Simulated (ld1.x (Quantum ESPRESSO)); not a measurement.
**A PAW potential for Yb, from input to tests**

Task: generate the file, and judge it by its errors in other configurations, its logarithmic derivatives, its ghosts and its cutoff.

Program: ld1.x (Quantum ESPRESSO) 7.5. Reference atom: PBE, scalar-relativistic, spherical and spin-unpolarised. All values are calculated.

## 1. Starting point

Typed settings, in words:

| Item | Value |
| --- | --- |
| element | ytterbium (Yb, Z = 70) |
| type | PAW |
| frozen core | [Kr] 4d10 |
| valence charge | 24 |
| reference configuration | 4f14 5s2 5p6 5d0 6s2 6p0 |
| partial waves | 5s (bound): rcut 1.80, rcutus 2.35 bohr; 6s (bound): rcut 1.80, rcutus 2.35 bohr; 5p (bound): rcut 2.05, rcutus 2.15 bohr; 6p (bound, empty): rcut 2.05, rcutus 2.15 bohr; 5d (bound, empty): rcut 2.35, rcutus 2.75 bohr; 5d channel at 4.7 Ry: rcut 2.35, rcutus 2.75 bohr; 4f (bound): rcut 0.95, rcutus 1.25 bohr; 4f channel at 0.3 Ry: rcut 0.95, rcutus 1.25 bohr |
| local potential | all-electron potential smoothed inside 0.95 bohr (lloc = -1) |
| core correction | Bessel-smoothed model core inside 1.00 bohr |
| augmentation charge | PSQ, radius 0.70 bohr |

The nodes and maxima of the atom's own shells, from an earlier all-electron run, set the scale for the radii.

All-electron outer shells of the reference configuration (PBE, scalar-relativistic, ld1.x):

```tsv
shell	level (eV)	outermost node (bohr)	outermost maximum (bohr)
4p	-338.25	0.26	0.48
4d	-177.93	0.24	0.49
5s	-54.92	0.58	1.07
5p	-27.42	0.62	1.24
6s	-3.92	1.47	3.28
4f	-3.01	–	0.49
6p	-1.11	1.81	4.66
5d	-0.67	0.70	2.12
```

## 2. Generation

Yb.in reads:

```
 &input
   title='Yb', zed=70., rel=1, dft='PBE', iswitch=3,
   config='[Xe] 4f14 5d0 6s2 6p0',
   nld=4, rlderiv=3.00, eminld=-6.0, emaxld=5.0, deld=0.02
 /
 &inputp
   pseudotype=3, lpaw=.true., tm=.true., lloc=-1, rcloc=0.95,
   nlcc=.true., new_core_ps=.true., rcore=1.00,
   which_augfun='PSQ', rmatch_augfun=0.70,
   file_pseudopw='Yb.UPF', file_wfcaegen='ae.wfc', file_wfcncgen='nc.wfc', file_beta='beta', file_chi='chi', file_wfcusgen='us.wfc'
 /
8
5S  1  0   2.00   0.00  1.80  2.35  0.0
6S  2  0   2.00   0.00  1.80  2.35  0.0
5P  2  1   6.00   0.00  2.05  2.15  0.0
6P  3  1   0.00   0.00  2.05  2.15  0.0
5D  3  2   0.00   0.00  2.35  2.75  0.0
5D  3  2   0.00   4.70  2.35  2.75  0.0
4F  4  3  14.00   0.00  0.95  1.25  0.0
4F  4  3   0.00   0.30  0.95  1.25  0.0
 &test
   configts(1)='4f14 5s2 5p6 5d0 6s2 6p0'
 /
```

Launch:

```console
$ ld1.x < Yb.in > Yb.out
```

Output in Yb.out (without the banner and most projector matrices):

```text
     Program LD1 v.7.5
     --------------------------- All-electron run ----------------------------

     Yb
     scalar relativistic calculation

     atomic number is 70.00
     dft =PBE   lsd =0 sic =0 latt =0  beta=0.20 tr2=1.0E-14
     Exchange-correlation= PBE
                           (   1   4   3   4   0   0   0)
     mesh =1269 r(mesh) =  99.63413 a.u. xmin = -7.00 dx = 0.01250
     1 Ry =  13.60569312 eV, c = 137.03599908

     n l     nl                  e(Ry)          e(Ha)          e(eV)
     1 0     1S 1( 2.00)     -4501.4844     -2250.7422    -61245.8154
     2 0     2S 1( 2.00)      -762.6556      -381.3278    -10376.4579
     2 1     2P 1( 6.00)      -672.0889      -336.0445     -9144.2359
     3 0     3S 1( 2.00)      -171.9014       -85.9507     -2338.8370
     3 1     3P 1( 6.00)      -144.6057       -72.3028     -1967.4603
     4 0     4S 1( 2.00)       -33.8182       -16.9091      -460.1197
     4 1     4P 1( 6.00)       -24.8609       -12.4305      -338.2503
     3 2     3D 1(10.00)      -111.3992       -55.6996     -1515.6638
     5 0     5S 1( 2.00)        -4.0368        -2.0184       -54.9231
     5 1     5P 1( 6.00)        -2.0154        -1.0077       -27.4211
     4 2     4D 1(10.00)       -13.0777        -6.5388      -177.9311
     4 3     4F 1(14.00)        -0.2214        -0.1107        -3.0118
     5 2     5D 1( 0.00)        -0.0489        -0.0245        -0.6658
     6 0     6S 1( 2.00)        -0.2880        -0.1440        -3.9184
     6 1     6P 1( 0.00)        -0.0813        -0.0406        -1.1057

     final scf error:  2.3E-15 reached in  38 iterations

     Etot =  -28119.618122 Ry,  -14059.809061 Ha, -382586.894903 eV

     Ekin =   30648.268580 Ry,   15324.134290 Ha,  416990.937056 eV
     Encl =  -69224.606105 Ry,  -34612.303052 Ha, -941848.747218 eV
     Eh   =   11042.278697 Ry,    5521.139348 Ha,  150237.855324 eV
     Exc  =    -585.559294 Ry,    -292.779647 Ha,   -7966.940066 eV

     normalization and overlap integrals

     s(1S/1S) =  1.000000  <r> =   0.0197  <r2> =    0.0005  r(max) =   0.0123
     s(2S/2S) =  1.000000  <r> =   0.0833  <r2> =    0.0082  r(max) =   0.0708
     s(2P/2P) =  1.000000  <r> =   0.0741  <r2> =    0.0067  r(max) =   0.0572
     s(3S/3S) =  1.000000  <r> =   0.2167  <r2> =    0.0537  r(max) =   0.1997
     s(3P/3P) =  1.000000  <r> =   0.2162  <r2> =    0.0542  r(max) =   0.1972
     s(4S/4S) =  1.000000  <r> =   0.4879  <r2> =    0.2688  r(max) =   0.4557
     s(4P/4P) =  1.000000  <r> =   0.5182  <r2> =    0.3057  r(max) =   0.4790
     s(3D/3D) =  1.000000  <r> =   0.1961  <r2> =    0.0451  r(max) =   0.1595
     s(5S/5S) =  1.000000  <r> =   1.2082  <r2> =    1.6466  r(max) =   1.0661
     s(5P/5P) =  1.000000  <r> =   1.4508  <r2> =    2.4071  r(max) =   1.2386
     s(4D/4D) =  1.000000  <r> =   0.5600  <r2> =    0.3644  r(max) =   0.4912
     s(4F/4F) =  1.000001  <r> =   0.7913  <r2> =    0.8865  r(max) =   0.4851
     s(5D/5D) =  1.000000  <r> =   3.9147  <r2> =   20.6167  r(max) =   2.1202
     s(6S/6S) =  1.000000  <r> =   3.9257  <r2> =   17.6385  r(max) =   3.2838
     s(6P/6P) =  1.000000  <r> =   5.8547  <r2> =   39.8916  r(max) =   4.6600

     ------------------------ End of All-electron run ------------------------

     --------------------- Generating PAW atomic setup --------------------

      Generating local potential from pseudized AE potential:
      Matching radius rcloc =   0.9500

      Local pseudo, rcloc= 0.953 Estimated cut-off energy=    27.42 Ry

      Computing core charge for nlcc:

       r > 1.00 : true rho core
      Core charge pseudized with two Bessel functions
      Integrated core pseudo-charge :  12.72
      Wfc-us  5S rcutus= 2.343  Estimated cut-off energy=    10.46 Ry
      Wfc-us  6S rcutus= 2.343  Estimated cut-off energy=    21.34 Ry
      Wfc-us  5P rcutus= 2.174  Estimated cut-off energy=    17.81 Ry
      Wfc-us  6P rcutus= 2.174  Estimated cut-off energy=    32.20 Ry
      Wfc-us  5D rcutus= 2.722  Estimated cut-off energy=    15.11 Ry
      Wfc-us  5D rcutus= 2.722  Estimated cut-off energy=    16.99 Ry
      Wfc-us  4F rcutus= 1.254  Estimated cut-off energy=   101.08 Ry
      Wfc-us  4F rcutus= 1.254  Estimated cut-off energy=   109.75 Ry

     Required augmentation: PSQ   radius:    0.700000

     Q pseudized with Bessel functions
     Expected ecutrho=    1162.6240 due to l1=  2   l2=  3

     Estimated PAW energy =-1011.418051 Ryd

     The PAW screened D coefficients
     8.95581    10.09593     0.00000     0.00000     0.00000     0.00000
     0.00000     0.00000
    10.09593     8.95070     0.00000     0.00000     0.00000     0.00000
     0.00000     0.00000
     0.00000     0.00000     2.55999     1.30580     0.00000     0.00000
     0.00000     0.00000
     0.00000     0.00000     1.30580     0.50827     0.00000     0.00000
     0.00000     0.00000
     0.00000     0.00000     0.00000     0.00000     0.06022     0.10188
     0.00000     0.00000
     0.00000     0.00000     0.00000     0.00000     0.10188     0.65664
     0.00000     0.00000
     0.00000     0.00000     0.00000     0.00000     0.00000     0.00000
    -1.84571    -0.91828
     0.00000     0.00000     0.00000     0.00000     0.00000     0.00000
    -0.91828    -0.44817

     The PAW descreened D coefficients (US)
     7.03946     1.11527     0.00000     0.00000     0.00000     0.00000
     0.00000     0.00000
     1.11527    -0.97538     0.00000     0.00000     0.00000     0.00000
     0.00000     0.00000
     0.00000     0.00000     4.28606     0.55855     0.00000     0.00000
     0.00000     0.00000
     0.00000     0.00000     0.55855    -0.07717     0.00000     0.00000
     0.00000     0.00000
     0.00000     0.00000     0.00000     0.00000     1.12723     1.30413
     0.00000     0.00000
     0.00000     0.00000     0.00000     0.00000     1.30413     3.81270
     0.00000     0.00000
     0.00000     0.00000     0.00000     0.00000     0.00000     0.00000
    22.56031    12.92682
     0.00000     0.00000     0.00000     0.00000     0.00000     0.00000
    12.92682     7.40777

     ------------------- End of pseudopotential generation -------------------

     [... the all-electron block is printed once more ...]


     Computing logarithmic derivative in   2.99000
     Computing logarithmic derivative in   2.99000
     Computing the partial wave expansion
     R is outside the sphere for l=    0 j= 0.00
     R is outside the sphere for l=    0 j= 0.00
     R is outside the sphere for l=    1 j= 0.00
     R is outside the sphere for l=    1 j= 0.00
     R is outside the sphere for l=    2 j= 0.00
     R is outside the sphere for l=    2 j= 0.00
     R is outside the sphere for l=    3 j= 0.00
     R is outside the sphere for l=    3 j= 0.00

     ---------------------- Testing the pseudopotential ----------------------

     Yb
     scalar relativistic calculation

     atomic number is 70.00   valence charge is 24.00
     dft = SLA  PW   PBX  PBC   lsd =0 sic =0 latt =0  beta=0.20 tr2=1.0E-14
     mesh =1269 r(mesh) =  99.63413 xmin = -7.00 dx = 0.01250

     n l     nl             e AE (Ry)        e PS (Ry)    De AE-PS (Ry)
     4 3     4F   1(14.00)       -0.22136       -0.22189        0.00053
     1 0     5S   1( 2.00)       -4.03678       -4.03715        0.00037
     2 1     5P   1( 6.00)       -2.01541       -2.01573        0.00032
     3 2     5D   1( 0.00)       -0.04894       -0.04907        0.00013
     2 0     6S   1( 2.00)       -0.28800       -0.28810        0.00010
     3 1     6P   1( 0.00)       -0.08127       -0.08134        0.00007

     eps = 8.8E-15  iter = 13

     Etot =  -28119.618122 Ry,  -14059.809061 Ha, -382586.894903 eV
     Etotps = -1011.418092 Ry,    -505.709046 Ha,  -13761.044172 eV

     Ekin =     892.266703 Ry,     446.133352 Ha,   12139.906951 eV
     Encl =   -1797.749587 Ry,    -898.874793 Ha,  -24459.629190 eV
     Ehrt =     479.622851 Ry,     239.811426 Ha,    6525.601326 eV
     Ecxc =    -585.558059 Ry,    -292.779030 Ha,   -7966.923259 eV
     (Ecc =     -35.891385 Ry,     -17.945692 Ha,    -488.327165 eV)

     ---------------------- End of pseudopotential test ----------------------
```

Wall time 2.3 s (1 thread of Neoverse-V2, shared host). (Generation and the later configuration tests together.)

Partial waves on a coarse radial grid (AE all-electron, PS pseudo):

```tsv
r (bohr)	6s AE	6s PS	6p AE	6p PS
0.138	0.0905	0.2280	-0.0593	-0.0145
0.275	-0.0557	0.4306	0.0289	-0.0543
0.413	-0.1441	0.5903	0.0947	-0.1114
0.550	-0.0188	0.6904	0.0406	-0.1728
0.688	0.1350	0.7258	-0.0480	-0.2267
0.825	0.2265	0.6977	-0.1188	-0.2621
0.963	0.2471	0.6147	-0.1589	-0.2734
1.100	0.2133	0.4923	-0.1698	-0.2598
1.238	0.1450	0.3457	-0.1585	-0.2249
1.375	0.0597	0.1937	-0.1318	-0.1762
1.513	-0.0318	0.0478	-0.0952	-0.1204
1.650	-0.1208	-0.0801	-0.0533	-0.0649
1.788	-0.2040	-0.1877	-0.0087	-0.0124
1.925	-0.2778	-0.2735	0.0360	0.0354
2.062	-0.3420	-0.3417	0.0796	0.0796
2.200	-0.3968	-0.3969	0.1218	0.1218
2.338	-0.4422	-0.4422	0.1615	0.1615
2.475	-0.4786	-0.4786	0.1983	0.1983
2.613	-0.5075	-0.5075	0.2325	0.2325
2.750	-0.5292	-0.5292	0.2637	0.2637
2.888	-0.5449	-0.5449	0.2924	0.2924
3.025	-0.5552	-0.5552	0.3182	0.3182
3.162	-0.5608	-0.5608	0.3414	0.3414
3.300	-0.5622	-0.5622	0.3621	0.3621
3.438	-0.5600	-0.5600	0.3804	0.3804
3.575	-0.5546	-0.5546	0.3961	0.3961
```

## 3. Testing the new file in other configurations

Yb.test.in reads:

```
 &input
   title='Yb', zed=70., rel=1, dft='PBE', iswitch=2,
   config='[Xe] 4f14 5d0 6s2 6p0'
 /
 &test
   file_pseudo='Yb.UPF', nconf=8,
   configts(1)='4f14 5s2 5p6 5d0 6s2 6p0',
   configts(2)='4f14 5s2 5p6 5d0 6s1 6p0',
   configts(3)='4f14 5s2 5p6 5d0 6s0 6p0',
   configts(4)='4f13 5s2 5p6 5d0 6s0 6p0',
   configts(5)='4f14 5s2 5p6 5d0 6s1.5 6p0',
   configts(6)='4f14 5s2 5p5 5d0 6s2 6p0',
   configts(7)='4f14 5s2 5p6 5d0 6s1 6p1',
   configts(8)='4f13 5s2 5p6 5d1 6s2 6p0'
 /
```

Launch:

```console
$ ld1.x < Yb.test.in > Yb.test.out
```

Yb.test.out, the pseudopotential blocks:

```text
     ---------------------- Testing the pseudopotential ----------------------

     Yb
     scalar relativistic calculation

     atomic number is 70.00   valence charge is 24.00
     dft =SLA  PW   PBX  PBC   lsd =0 sic =0 latt =0  beta=0.20 tr2=1.0E-14
     mesh =1269 r(mesh) =  99.63413 xmin = -7.00 dx = 0.01250

     n l     nl             e AE (Ry)        e PS (Ry)    De AE-PS (Ry)
     4 3     4F   1(14.00)       -0.22136       -0.22189        0.00053
     1 0     5S   1( 2.00)       -4.03678       -4.03715        0.00037
     2 1     5P   1( 6.00)       -2.01541       -2.01573        0.00032
     3 2     5D   1( 0.00)       -0.04894       -0.04907        0.00013
     2 0     6S   1( 2.00)       -0.28800       -0.28810        0.00010
     3 1     6P   1( 0.00)       -0.08127       -0.08134        0.00007

     eps = 8.9E-15  iter = 13

     Etot =  -28119.618122 Ry,  -14059.809061 Ha, -382586.894904 eV
     Etotps = -1011.418092 Ry,    -505.709046 Ha,  -13761.044172 eV

     Ekin =     892.266703 Ry,     446.133352 Ha,   12139.906951 eV
     Encl =   -1797.749587 Ry,    -898.874793 Ha,  -24459.629190 eV
     Ehrt =     479.622851 Ry,     239.811426 Ha,    6525.601326 eV
     Ecxc =    -585.558059 Ry,    -292.779030 Ha,   -7966.923259 eV
     (Ecc =     -35.891385 Ry,     -17.945692 Ha,    -488.327165 eV)

     ---------------------- End of pseudopotential test ----------------------

     ---------------------- Testing the pseudopotential ----------------------

     Yb
     scalar relativistic calculation

     atomic number is 70.00   valence charge is 24.00
     dft =SLA  PW   PBX  PBC   lsd =0 sic =0 latt =0  beta=0.20 tr2=1.0E-14
     mesh =1269 r(mesh) =  99.63413 xmin = -7.00 dx = 0.01250

     n l     nl             e AE (Ry)        e PS (Ry)    De AE-PS (Ry)
     4 3     4F   1(14.00)       -0.71593       -0.70961       -0.00632  !
     1 0     5S   1( 2.00)       -4.53711       -4.53584       -0.00127
     2 1     5P   1( 6.00)       -2.51482       -2.51433       -0.00049
     3 2     5D   1( 0.00)       -0.47471       -0.47502        0.00032
     2 0     6S   1( 1.00)       -0.68165       -0.68197        0.00031
     3 1     6P   1( 0.00)       -0.40642       -0.40534       -0.00108

     eps = 7.7E-15  iter = 13

     Etot =  -28119.138079 Ry,  -14059.569039 Ha, -382580.363581 eV
     Etotps = -1010.937579 Ry,    -505.468790 Ha,  -13754.506468 eV
     dEtot_ae =       0.480043 Ry
     dEtot_ps =       0.480512 Ry,   Delta E=      -0.000469 Ry

     Ekin =     893.598044 Ry,     446.799022 Ha,   12158.020763 eV
     Encl =   -1787.359826 Ry,    -893.679913 Ha,  -24318.269294 eV
     Ehrt =     468.127547 Ry,     234.063774 Ha,    6369.199751 eV
     Ecxc =    -585.303344 Ry,    -292.651672 Ha,   -7963.457688 eV
     (Ecc =     -35.891385 Ry,     -17.945692 Ha,    -488.327165 eV)

     ---------------------- End of pseudopotential test ----------------------

     ---------------------- Testing the pseudopotential ----------------------

     Yb
     scalar relativistic calculation

     atomic number is 70.00   valence charge is 24.00
     dft =SLA  PW   PBX  PBC   lsd =0 sic =0 latt =0  beta=0.20 tr2=1.0E-14
     mesh =1269 r(mesh) =  99.63413 xmin = -7.00 dx = 0.01250

     n l     nl             e AE (Ry)        e PS (Ry)    De AE-PS (Ry)
     4 3     4F   1(14.00)       -1.29606       -1.28978       -0.00628  !
     1 0     5S   1( 2.00)       -5.12455       -5.12270       -0.00185
     2 1     5P   1( 6.00)       -3.09810       -3.09690       -0.00121
     3 2     5D   1( 0.00)       -0.98342       -0.98340       -0.00002
     2 0     6S   1( 0.00)       -1.12126       -1.12047       -0.00079
     3 1     6P   1( 0.00)       -0.76823       -0.75975       -0.00848  !

     eps = 1.0E-15  iter = 15

     Etot =  -28118.238053 Ry,  -14059.119027 Ha, -382568.118113 eV
     Etotps = -1010.037262 Ry,    -505.018631 Ha,  -13742.257025 eV
     dEtot_ae =       1.380069 Ry
     dEtot_ps =       1.380830 Ry,   Delta E=      -0.000761 Ry

     Ekin =     892.359888 Ry,     446.179944 Ha,   12141.174786 eV
     Encl =   -1772.428968 Ry,    -886.214484 Ha,  -24115.124623 eV
     Ehrt =     455.027996 Ry,     227.513998 Ha,    6190.971273 eV
     Ecxc =    -584.996177 Ry,    -292.498088 Ha,   -7959.278461 eV
     (Ecc =     -35.891385 Ry,     -17.945692 Ha,    -488.327165 eV)

     ---------------------- End of pseudopotential test ----------------------
```

5 tests gave no usable energy difference (4f13 5s2 5p6 5d0 6s0 6p0; 4f14 5s2 5p6 5d0 6s1.5 6p0; 4f14 5s2 5p5 5d0 6s2 6p0; 4f14 5s2 5p6 5d0 6s1 6p1; others); the test run stopped with "negative rho".

Excitation and ionisation energies from 4f14 5s2 5p6 5d0 6s2 6p0, with the error of the potential.

| valence configuration | charge | ΔE all-electron (eV) | error AE − PS (meV) |
| --- | --- | --- | --- |
| 4f14 5s2 5p6 5d0 6s1 6p0 | +1 | 6.531 | -6.4 |
| 4f14 5s2 5p6 5d0 6s0 6p0 | +2 | 18.777 | -10 |

## 4. Scattering by logarithmic derivatives

Taken from the files of the generation run. The phase is arctan(r·u′/u) with u = r·R, unwrapped, with energies in Ry. A pole is an energy at which the radial function vanishes at the test radius. The pseudo phase is shifted by a multiple of π to meet the all-electron one at the reference energy. Levels narrower than the energy grid can be missing from the poles. Left out: s, p, where the overlap operator is not positive , so their phases aren't trusted. The last column is the largest difference on the grid between −1 and +1 Ry.

```tsv
channel	radius (bohr)	reference (Ry)	poles AE	poles PS	window around the reference with phases within 0.05 rad (Ry)	largest difference near zero (rad)
d	2.99	-0.05	0.68	0.67	below 2.2	0.005
f	2.99	-0.22	-0.20, 3.47	-0.20, 3.47	the whole range	0.002
```

Phases (rad) along the scan:

```tsv
E (Ry)	d AE	d PS	f AE	f PS
-6.00	1.434	1.433	1.442	1.442
-5.48	1.427	1.427	1.437	1.437
-4.96	1.420	1.419	1.431	1.431
-4.44	1.411	1.411	1.424	1.424
-3.92	1.401	1.400	1.416	1.416
-3.40	1.387	1.387	1.407	1.407
-2.88	1.371	1.370	1.396	1.396
-2.36	1.348	1.347	1.382	1.382
-1.84	1.316	1.315	1.365	1.365
-1.32	1.262	1.260	1.341	1.341
-0.80	1.145	1.144	1.304	1.304
-0.28	0.649	0.647	1.093	1.091
0.24	-1.242	-1.244	-1.917	-1.917
0.76	-1.599	-1.603	-2.072	-2.072
1.28	-1.740	-1.749	-2.503	-2.503
1.80	-1.892	-1.911	-3.770	-3.771
2.32	-2.234	-2.292	-4.401	-4.402
2.84	-3.463	-3.574	-4.597	-4.597
3.36	-4.287	-4.305	-4.696	-4.696
3.88	-4.505	-4.509	-4.768	-4.768
4.40	-4.601	-4.601	-4.841	-4.841
4.92	-4.658	-4.659	-4.947	-4.948
```

## 5. Plane-wave convergence, by spherical Bessel functions

A separate test, outside the generator: the pseudo-atom's Hamiltonian at the reference potential is diagonalised in spherical Bessel functions j_l(qr) that vanish at 20 bohr, with q² up to the cutoff.

No cutoffs are read. The overlap operator is not positive in s, p (lowest eigenvalue -0.355), so the test is not defined there. The ghost test is not conclusive.

## 6. Outcome

```
                                                quantity                                                     value
                                                 cutoffs                                            not determined
                                            bound ghosts                                            not determined
                            largest test error (AE − PS)  -10 meV, for 4f14 5s2 5p6 5d0 6s0 6p0 (5 tests unsolved)
largest phase difference near zero energy, channels read                                                 0.005 rad
         lowest eigenvalue of the overlap (Bessel basis)                                                -0.355 (p)
               density cutoff estimated by the generator                                                   1163 Ry
```

In words: The overlap operator is not positive definite in s, p, so a plane-wave run would break down once the basis is large enough. The worst unpolarised test, 4f14 5s2 5p6 5d0 6s0 6p0, is off by 10 meV on 18.8 eV; by total energies transferability rates as good where solved. The test run broke off, so later configurations gave nothing; the verdict rests on few tests. No cutoffs are read. Ghosts could not be judged. Near zero energy the phases of the channels with partial waves that could be evaluated agree within 0.005 rad.
